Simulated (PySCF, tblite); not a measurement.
# C₃H₆O₄Si: deprotonation, NMR shifts, electronic excitations

What do calculations give for the deprotonation, NMR shifts, electronic excitations of C₃H₆O₄Si (`COC(=O)C(=O)O[SiH3]`)?

Computed with tblite 0.8.0 and PySCF 2.14.0 and routines of our own; the level stands in each step. Atoms count from 0.

## 1. The system as given

14 atoms, charge 0, multiplicity 1; geometry from: start built from the parent or by distance geometry.

## 2. Geometry optimisation with GFN2-xTB

What the job is given:

```
{"job": {"kind": "relax", "xc": "GFN2-xTB", "basis": "xTB"}, "charge": 0, "multiplicity": 1}
C     -3.159700    -0.365500    -0.225200
O     -1.853100    -0.177300    -0.744700
C     -0.798400    -0.116700     0.237800
O     -1.114200    -0.179400     1.427300
C      0.544000     0.063600    -0.248300
O      0.754900     0.142800    -1.505900
O      1.578500     0.152800     0.634600
Si     3.260500     0.365000     0.219400
H     -3.528600     0.663500     0.024100
H     -3.765300    -0.880200    -0.976000
H     -3.168800    -1.011000     0.676500
H      3.452100     0.677300    -1.189300
H      4.052800    -0.806000     0.595400
H      3.744000     1.470300     1.030100
```

Started as:

```console
> OMP_NUM_THREADS=1 python redox_run.py task.json out
```

The driver reads the jobs from task.json and runs them one after another.

What it wrote:

```text
step      E/eV     max force
  0    -748.24231    6.142
  1    -748.61358    5.654
  2    -748.86411    1.449
  3    -748.90793    0.619
  4    -748.97615    0.871
  5    -749.00933    0.846
  6    -749.04538    0.706
  7    -749.07343    0.619
  8    -749.10453    0.776
  9    -749.13989    0.676
 10    -749.15431    0.326
 11    -749.16230    0.192
 12    -749.16570    0.218
 13    -749.16835    0.153
 14    -749.17007    0.131
 15    -749.17124    0.101
 16    -749.17186    0.060
 17    -749.17228    0.050
 18    -749.17273    0.066
 19    -749.17332    0.085
 20    -749.17397    0.068
 21    -749.17448    0.057
 22    -749.17484    0.057
 23    -749.17522    0.072
 24    -749.17575    0.077
 25    -749.17635    0.064
 26    -749.17686    0.060
 27    -749.17726    0.051
 28    -749.17768    0.072
 29    -749.17827    0.082
 30    -749.17900    0.063
 31    -749.17964    0.071
 32    -749.18008    0.068
 33    -749.18048    0.058
 34    -749.18091    0.065
 35    -749.18138    0.073
 36    -749.18184    0.064
 37    -749.18222    0.042
 38    -749.18245    0.033
 39    -749.18253    0.017
 40    -749.18255    0.009
 41    -749.17580    0.372
 42    -749.18098    0.268
 43    -749.18565    0.149
 44    -749.18593    0.150
 45    -749.18621    0.049
 46    -749.18633    0.040
 47    -749.18640    0.039
 48    -749.18649    0.030
 49    -749.18652    0.029
 50    -749.18655    0.012
 51    -749.18657    0.019
 52    -749.18660    0.020
 53    -749.18664    0.030
 54    -749.18671    0.033
 55    -749.18682    0.032
 56    -749.18699    0.046
 57    -749.18727    0.063
 58    -749.18764    0.070
 59    -749.18801    0.067
 60    -749.18835    0.063
 61    -749.18872    0.066
 62    -749.18932    0.083
 63    -749.19035    0.114
 64    -749.19176    0.142
 65    -749.18833    0.790
 66    -749.19392    0.075
 67    -749.19453    0.047
 68    -749.19542    0.250
 69    -749.19604    0.138
 70    -749.19779    0.070
 71    -749.19957    0.046
 72    -749.20001    0.149
 73    -749.20023    0.055
 74    -749.20044    0.048
 75    -749.20115    0.059
 76    -749.20130    0.038
 77    -749.20152    0.036
 78    -749.20169    0.030
 79    -749.20183    0.033
 80    -749.20194    0.027
 81    -749.20205    0.028
 82    -749.20216    0.037
 83    -749.20229    0.049
 84    -749.20241    0.050
 85    -749.20250    0.047
 86    -749.20258    0.041
 87    -749.20268    0.032
 88    -749.20284    0.055
 89    -749.20311    0.094
 90    -749.20347    0.081
 91    -749.20383    0.063
 92    -749.20409    0.041
 93    -749.20425    0.037
 94    -749.20440    0.049
 95    -749.20456    0.047
 96    -749.20471    0.043
 97    -749.20483    0.040
 98    -749.20494    0.051
 99    -749.20504    0.051
100    -749.20513    0.034
101    -749.20518    0.026
102    -749.20520    0.015
103    -749.20522    0.009
```

Along the way: (not every step is listed)

```
step  energy from step 0 (eV)  largest force (eV/Å)
   0                   0.0000                6.1420
   1                  -0.3713                5.6538
   2                  -0.6218                1.4493
   3                  -0.6656                0.6193
   4                  -0.7338                0.8710
   5                  -0.7670                0.8460
   6                  -0.8031                0.7064
   7                  -0.8311                0.6193
   8                  -0.8622                0.7762
  17                  -0.9300                0.0500
  26                  -0.9346                0.0600
  35                  -0.9391                0.0729
  44                  -0.9436                0.1500
  53                  -0.9443                0.0296
  62                  -0.9470                0.0830
  71                  -0.9573                0.0459
  80                  -0.9596                0.0272
  89                  -0.9608                0.0943
  98                  -0.9626                0.0507
  99                  -0.9627                0.0505
 100                  -0.9628                0.0339
 101                  -0.9629                0.0262
 102                  -0.9629                0.0146
 103                  -0.9629                0.0094
```

Distances of close pairs at the start and the end, largest changes first:

```
  bond  before (Å)  after (Å)  change (Å)
 O1–C2       1.443      1.323      -0.120
 C2–C4       1.439      1.542      +0.103
 C4–O5       1.278      1.201      -0.077
O6–Si7       1.745      1.674      -0.072
 C4–O6       1.363      1.307      -0.056
 C2–O3       1.232      1.202      -0.031
 C0–H8       1.121      1.092      -0.029
C0–H10       1.109      1.092      -0.017
```

The final coordinates are the input of the step that follows.

## 3. Vibrational analysis with GFN2-xTB

What the job is given:

```
{"job": {"kind": "ir", "xc": "GFN2-xTB", "basis": "xTB"}, "charge": 0, "multiplicity": 1}
C     -3.055396    -0.317304    -0.216773
O     -1.694327    -0.286851    -0.634288
C     -0.785460    -0.119724     0.312270
O     -1.013018     0.015350     1.484525
C      0.632667    -0.140315    -0.291891
O      0.885594    -0.619874    -1.363030
O      1.512958     0.405325     0.505076
Si     3.148410     0.485698     0.159250
H     -3.375812     0.680762     0.088449
H     -3.627301    -0.654130    -1.077379
H     -3.178783    -1.001308     0.625053
H      3.322071     1.300186    -1.038236
H      3.648544    -0.870949    -0.026080
H      3.572454     1.126987     1.392760
```

What it wrote:

```text
mode    cm-1     km/mol
  1     -10.7      5.38
  2      31.7      0.20
  3      74.6      1.57
  4      77.7      3.99
  5     102.1      0.14
  6     159.9      2.74
  7     181.0      2.13
  8     271.7     23.16
  9     332.1      4.52
 10     433.3     21.32
 11     542.0     15.82
 12     603.2     43.45
 13     614.1    107.89
 14     722.3     12.50
 15     737.1    206.57
 16     756.7    243.18
 17     770.9     76.57
 18     772.5    169.39
 19     795.9    233.12
 20     873.1      1.55
 21    1013.0     24.97
 22    1115.6      5.13
 23    1138.0     71.10
 24    1192.2    425.94
 25    1255.8    158.44
 26    1381.9      6.59
 27    1436.1     11.88
 28    1453.3      5.98
 29    1764.8    170.74
 30    1774.6    554.34
 31    2304.2    301.98
 32    2318.1    135.30
 33    2359.0    206.26
 34    2982.1      9.86
 35    2992.0      9.73
 36    3048.4      3.09
ZPE 229.634  H(298)-E 259.685  G(298)-E 134.435 kJ/mol  S 420.09 J/(mol K)
```

The strongest bands and the atoms that carry them (share of the mass-weighted mode):

```
cm⁻¹  km/mol                         atoms
 737   206.6  H13 59 %, H12 19 %, H11 17 %
 757   243.2     O6 37 %, C4 12 %, O5 10 %
 796   233.1  H11 33 %, H12 33 %, H13 24 %
1192   425.9              O1 36 %, C2 31 %
1765   170.7              C4 58 %, O5 34 %
1775   554.3              C2 57 %, O3 34 %
2304   302.0            H11 75 %, H12 21 %
2359   206.3                      H13 97 %
```

## 4. Geometry optimisation at PBE0-D3(BJ)/ma-def2-SVP

The job, as its differences from that of step 3:

```diff
@@ -1,2 +1,2 @@
-{"job": {"kind": "ir", "xc": "GFN2-xTB", "basis": "xTB"}, "charge": 0, "multiplicity": 1}
+{"job": {"xc": "PBE0", "basis": "ma-def2-SVP", "d3": "d3bj", "grid": 1, "kind": "geom"}, "charge": 0, "multiplicity": 1}
 C     -3.055396    -0.317304    -0.216773
```

What it wrote:

```text
step   0  E = -707.39573032  max force = 0.023435
step   1  E = -707.39960545  max force = 0.006512
step   2  E = -707.39979209  max force = 0.002045
step   3  E = -707.39979916  max force = 0.002488
step   4  E = -707.39985671  max force = 0.000616
step   5  E = -707.39986019  max force = 0.000558
step   6  E = -707.39987109  max force = 0.000682
step   7  E = -707.39988087  max force = 0.001142
step   8  E = -707.39988757  max force = 0.000970
step   9  E = -707.39989442  max force = 0.000533
step  10  E = -707.39990086  max force = 0.000334
optimisation converged
```

Wall time 3.5 min (1 thread of Arm Neoverse N1, shared host); peak memory 0.67 GiB.

Step by step:

```
step  energy from step 0 (eV)  largest force component (eV/Å)
   0                   0.0000                          1.2051
   1                  -0.1054                          0.3349
   2                  -0.1105                          0.1052
   3                  -0.1107                          0.1279
   4                  -0.1123                          0.0317
   5                  -0.1124                          0.0287
   6                  -0.1127                          0.0351
   7                  -0.1129                          0.0587
   8                  -0.1131                          0.0499
   9                  -0.1133                          0.0274
  10                  -0.1135                          0.0172
```

Distances of close pairs at the start and the end, largest changes first:

```
   bond  before (Å)  after (Å)  change (Å)
 O6–Si7       1.674      1.726      +0.053
Si7–H13       1.453      1.484      +0.030
Si7–H12       1.458      1.486      +0.028
Si7–H11       1.459      1.485      +0.027
  C4–O6       1.307      1.318      +0.011
  C0–H9       1.087      1.095      +0.008
 C0–H10       1.092      1.100      +0.008
  C0–H8       1.092      1.100      +0.008
```

The final coordinates are the input of the step that follows.

```
                         at the end point                value
rotational constants (GHz, main isotopes)  5.244, 0.855, 0.745
                        dipole moment (D)                 0.23
```

## 5. Single point (C3H6O4Si): M06-2X/ma-def2-SVP

Geometry: PBE0-D3(BJ)/ma-def2-SVP.

What the job is given:

```
{"job": {"kind": "sp", "xc": "M06-2X", "basis": "ma-def2-SVP", "grid": 3}, "charge": 0, "multiplicity": 1}
C     -3.056156    -0.418776    -0.258463
O     -1.687666    -0.418872    -0.637691
C     -0.831246     0.002709     0.274979
O     -1.114623     0.376430     1.379161
C      0.607134    -0.050523    -0.270649
O      0.889191    -0.451747    -1.367992
O      1.477025     0.394866     0.614160
Si     3.158116     0.439915     0.225057
H     -3.385844     0.599821    -0.006991
H     -3.610528    -0.798456    -1.123241
H     -3.214068    -1.067828     0.615182
H      3.357999     1.301246    -0.968464
H      3.639492    -0.947064    -0.001621
H      3.762907     1.038138     1.440593
```

What it wrote:

```text
coarse grid: 57504 points
cycle   1  E = -707.4931681114  dE =  1.552e+00  |g| = 1.181e+00  |ddm| = 5.093e+00
cycle   2  E = -707.1682808879  dE =  3.249e-01  |g| = 1.841e+00  |ddm| = 5.052e+00
cycle   3  E = -707.7724913620  dE = -6.042e-01  |g| = 1.900e-01  |ddm| = 3.082e+00
cycle   4  E = -707.7778895180  dE = -5.398e-03  |g| = 9.985e-02  |ddm| = 3.037e-01
cycle   5  E = -707.7796844371  dE = -1.795e-03  |g| = 1.422e-02  |ddm| = 1.292e-01
cycle   6  E = -707.7797342046  dE = -4.977e-05  |g| = 5.182e-03  |ddm| = 3.973e-02
cycle   7  E = -707.7797410389  dE = -6.834e-06  |g| = 1.670e-03  |ddm| = 1.518e-02
final grid: 176712 points
cycle   8  E = -707.7796403338  dE = -3.602e-06  |g| = 2.233e-03  |ddm| = 2.128e-02
cycle   9  E = -707.7796392949  dE =  1.039e-06  |g| = 3.437e-03  |ddm| = 9.369e-03
cycle  10  E = -707.7796414354  dE = -2.140e-06  |g| = 2.715e-04  |ddm| = 4.808e-03
cycle  11  E = -707.7796414546  dE = -1.924e-08  |g| = 1.266e-04  |ddm| = 4.963e-04
cycle  12  E = -707.7796414591  dE = -4.449e-09  |g| = 2.942e-05  |ddm| = 3.484e-04
converged SCF energy = -707.7796414591
```

It took 40 s on 1 thread of Arm Neoverse N1, shared host; peak memory 0.65 GiB.

The fields below are evaluated on a grid from the run's orbitals.

Frontier orbitals at M06-2X/ma-def2-SVP, with the share of their density that lies nearest to each atom:

```
orbital  energy (eV)                                                                lies on
   HOMO        -9.82   O3, O5 about 37 % each; C2, C4 about 6 % each; O1, O6 about 6 % each
   LUMO        -0.92  C2, C4 about 25 % each; O3, O5 about 18 % each; O1, O6 about 6 % each
```

ELF in a plane through or near 10 of the atoms.

Values, 10 rows by 14 columns:
```
0.00 0.00 0.00 0.00 0.00 0.00 0.00 0.00 0.00 0.00 0.00 0.00 0.00 0.00
0.00 0.00 0.00 0.01 0.00 0.00 0.00 0.04 0.07 0.00 0.00 0.00 0.00 0.00
0.00 0.01 0.94 0.99 0.01 0.04 0.00 0.73 0.79 0.36 0.00 0.00 0.00 0.00
0.00 0.27 1.00 1.00 0.09 0.77 0.15 0.82 0.46 0.39 0.07 0.03 0.00 0.00
0.00 0.05 0.81 0.29 0.23 0.46 0.48 0.47 0.35 0.07 0.71 0.21 0.00 0.00
0.00 0.00 0.08 0.35 0.08 0.62 0.33 0.93 0.78 0.81 0.75 0.52 0.02 0.00
0.00 0.00 0.06 0.41 0.14 0.23 0.80 0.12 0.75 0.77 0.92 1.00 0.34 0.00
0.00 0.00 0.01 0.07 0.01 0.75 0.82 0.63 0.11 0.24 0.35 0.97 0.02 0.00
0.00 0.00 0.00 0.00 0.00 0.16 0.36 0.20 0.00 0.00 0.00 0.00 0.00 0.00
0.00 0.00 0.00 0.00 0.00 0.00 0.00 0.00 0.00 0.00 0.00 0.00 0.00 0.00
```
The map spans 13.1 Å across and 8.3 Å up, centred on the molecule. Atoms in the plane (x, y in Å): C0 (3.1, -0.1), O1 (1.8, -0.6), C2 (0.8, 0.3), O3 (1.0, 1.5), C4 (-0.6, -0.3), O5 (-0.8, -1.5), O6 (-1.5, 0.6), Si7 (-3.2, 0.1), H9 (3.7, -1.0), H13 (-3.9, 1.4).

On the surface of density 0.002 e/bohr³ the electrostatic potential runs from -1.65 V near O3 to 1.56 V near H13.

## 6. Geometry optimisation with GFN2-xTB

This step treats C₃H₅O₄Si−, `[CH2-]OC(=O)C(=O)O[SiH3]`.

What the job is given:

```
{"job": {"kind": "relax", "xc": "GFN2-xTB", "basis": "xTB"}, "charge": -1, "multiplicity": 1}
C     -3.039900    -0.424900    -0.263700
O     -1.698400    -0.410200    -0.660700
C     -0.813800    -0.004900     0.278200
O     -1.117100     0.391100     1.358600
C      0.603900    -0.054400    -0.259300
O      0.878200    -0.453500    -1.376800
O      1.477400     0.400700     0.603200
Si     3.169600     0.448900     0.230100
H     -3.601500    -0.805300    -1.124500
H     -3.223400    -1.070500     0.620500
H      3.351100     1.297300    -0.975300
H      3.631000    -0.953800    -0.001700
H      3.751700     1.040500     1.457200
```

What it wrote:

```text
step      E/eV     max force
  0    -739.53875    4.232
  1    -739.73960    3.872
  2    -739.90214    1.041
  3    -739.94210    0.765
  4    -739.97419    0.831
  5    -740.01729    0.544
  6    -740.03185    0.382
  7    -740.04706    0.379
  8    -740.05832    0.393
  9    -740.06765    0.300
 10    -740.07680    0.285
 11    -740.08772    0.372
 12    -740.10161    0.460
 13    -740.11510    0.357
 14    -740.12542    0.271
 15    -740.13367    0.248
 16    -740.13974    0.266
 17    -740.14481    0.248
 18    -740.15022    0.254
 19    -740.15526    0.215
 20    -740.16000    0.191
 21    -740.16323    0.128
 22    -740.16464    0.075
 23    -740.16540    0.073
 24    -740.16665    0.107
 25    -740.16803    0.115
 26    -740.16937    0.108
 27    -740.17017    0.085
 28    -740.17068    0.056
 29    -740.17104    0.050
 30    -740.17140    0.049
 31    -740.17163    0.044
 32    -740.17187    0.045
 33    -740.17214    0.044
 34    -740.17252    0.053
 35    -740.17296    0.067
 36    -740.17345    0.067
 37    -740.17392    0.054
 38    -740.17434    0.047
 39    -740.17469    0.048
 40    -740.17498    0.043
 41    -740.17524    0.040
 42    -740.17549    0.047
 43    -740.17577    0.055
 44    -740.17608    0.051
 45    -740.17637    0.040
 46    -740.17661    0.035
 47    -740.17680    0.035
 48    -740.17699    0.046
 49    -740.17725    0.045
 50    -740.17757    0.048
 51    -740.17789    0.044
 52    -740.17817    0.054
 53    -740.17843    0.052
 54    -740.17869    0.042
 55    -740.17896    0.051
 56    -740.17926    0.045
 57    -740.17962    0.057
 58    -740.18012    0.067
 59    -740.18080    0.079
 60    -740.18147    0.082
 61    -740.18190    0.050
 62    -740.18207    0.029
 63    -740.18215    0.027
 64    -740.18224    0.026
 65    -740.18237    0.048
 66    -740.18252    0.042
 67    -740.18263    0.031
 68    -740.18267    0.008
```

Step by step: (not every step is listed)

```
step  energy from step 0 (eV)  largest force (eV/Å)
   0                   0.0000                4.2318
   1                  -0.2008                3.8715
   2                  -0.3634                1.0413
   3                  -0.4033                0.7645
   4                  -0.4354                0.8307
   5                  -0.4785                0.5436
   6                  -0.4931                0.3817
   7                  -0.5083                0.3789
   8                  -0.5196                0.3931
  13                  -0.5763                0.3569
  18                  -0.6115                0.2544
  23                  -0.6266                0.0730
  28                  -0.6319                0.0562
  33                  -0.6334                0.0441
  38                  -0.6356                0.0465
  43                  -0.6370                0.0546
  48                  -0.6382                0.0462
  53                  -0.6397                0.0516
  58                  -0.6414                0.0674
  63                  -0.6434                0.0268
  64                  -0.6435                0.0263
  65                  -0.6436                0.0480
  66                  -0.6438                0.0422
  67                  -0.6439                0.0310
  68                  -0.6439                0.0081
```

Distances of close pairs at the start and the end, largest changes first:

```
   bond  before (Å)  after (Å)  change (Å)
 O6–Si7       1.734      1.625      -0.108
  C2–C4       1.517      1.443      -0.074
  C2–O3       1.190      1.248      +0.058
  C4–O6       1.309      1.365      +0.055
  C0–O1       1.399      1.350      -0.049
Si7–H11       1.495      1.464      -0.031
  C0–H9       1.110      1.080      -0.030
Si7–H10       1.485      1.463      -0.022
```

The next job starts from the end point, and lists it.

## 7. Infrared spectrum with GFN2-xTB

What the job is given:

```
{"job": {"kind": "ir", "xc": "GFN2-xTB", "basis": "xTB"}, "charge": -1, "multiplicity": 1}
C     -2.951098    -0.533001    -0.423761
O     -1.618991    -0.491883    -0.638723
C     -0.784171    -0.022268     0.298080
O     -1.152427     0.329997     1.437326
C      0.571398    -0.000590    -0.195127
O      0.973162    -0.296918    -1.326274
O      1.506573     0.378692     0.723466
Si     3.038261     0.403284     0.180744
H     -3.448833    -1.253326    -1.055172
H     -3.284393    -0.413990     0.596662
H      3.264275     1.379589    -0.885805
H      3.540084    -0.907299    -0.234599
H      3.714961     0.828724     1.408737
```

What it wrote:

```text
mode    cm-1     km/mol
  1      46.9     10.25
  2      61.1      2.77
  3     101.3      1.80
  4     173.0     11.74
  5     197.9      4.86
  6     204.1      0.56
  7     272.9      1.20
  8     357.9      7.23
  9     378.8     57.06
 10     506.3     80.71
 11     536.2     34.13
 12     576.7    621.73
 13     601.2     83.84
 14     610.5     93.09
 15     651.2     52.05
 16     721.9     16.96
 17     788.5    218.83
 18     803.8    422.04
 19     807.7    168.80
 20     866.0     57.93
 21     891.3    191.50
 22    1057.7    427.55
 23    1149.9    103.82
 24    1184.9    364.72
 25    1208.4     35.19
 26    1378.3      6.81
 27    1553.8    891.72
 28    1672.0    244.30
 29    2225.2    466.83
 30    2226.6    471.02
 31    2258.7    154.96
 32    3036.9     86.07
 33    3075.9    100.71
ZPE 192.498  H(298)-E 220.375  G(298)-E 102.468 kJ/mol  S 395.46 J/(mol K)
```

Which atoms move in the most intense modes:

```
cm⁻¹  km/mol                               atoms
 577   621.7           H9 47 %, C0 22 %, H8 14 %
 804   422.0        H11 32 %, H12 27 %, H10 25 %
1058   427.6  O6 30 %, C2 28 %, C4 15 %, C0 10 %
1185   364.7           C2 35 %, O1 33 %, C4 13 %
1554   891.7  C4 32 %, C2 29 %, O5 20 %, O3 17 %
1672   244.3  C2 36 %, C4 35 %, O5 13 %, O3 12 %
2225   466.8        H11 58 %, H12 26 %, H10 12 %
2227   471.0                  H10 49 %, H12 45 %
```

[end of part 1 of 4]
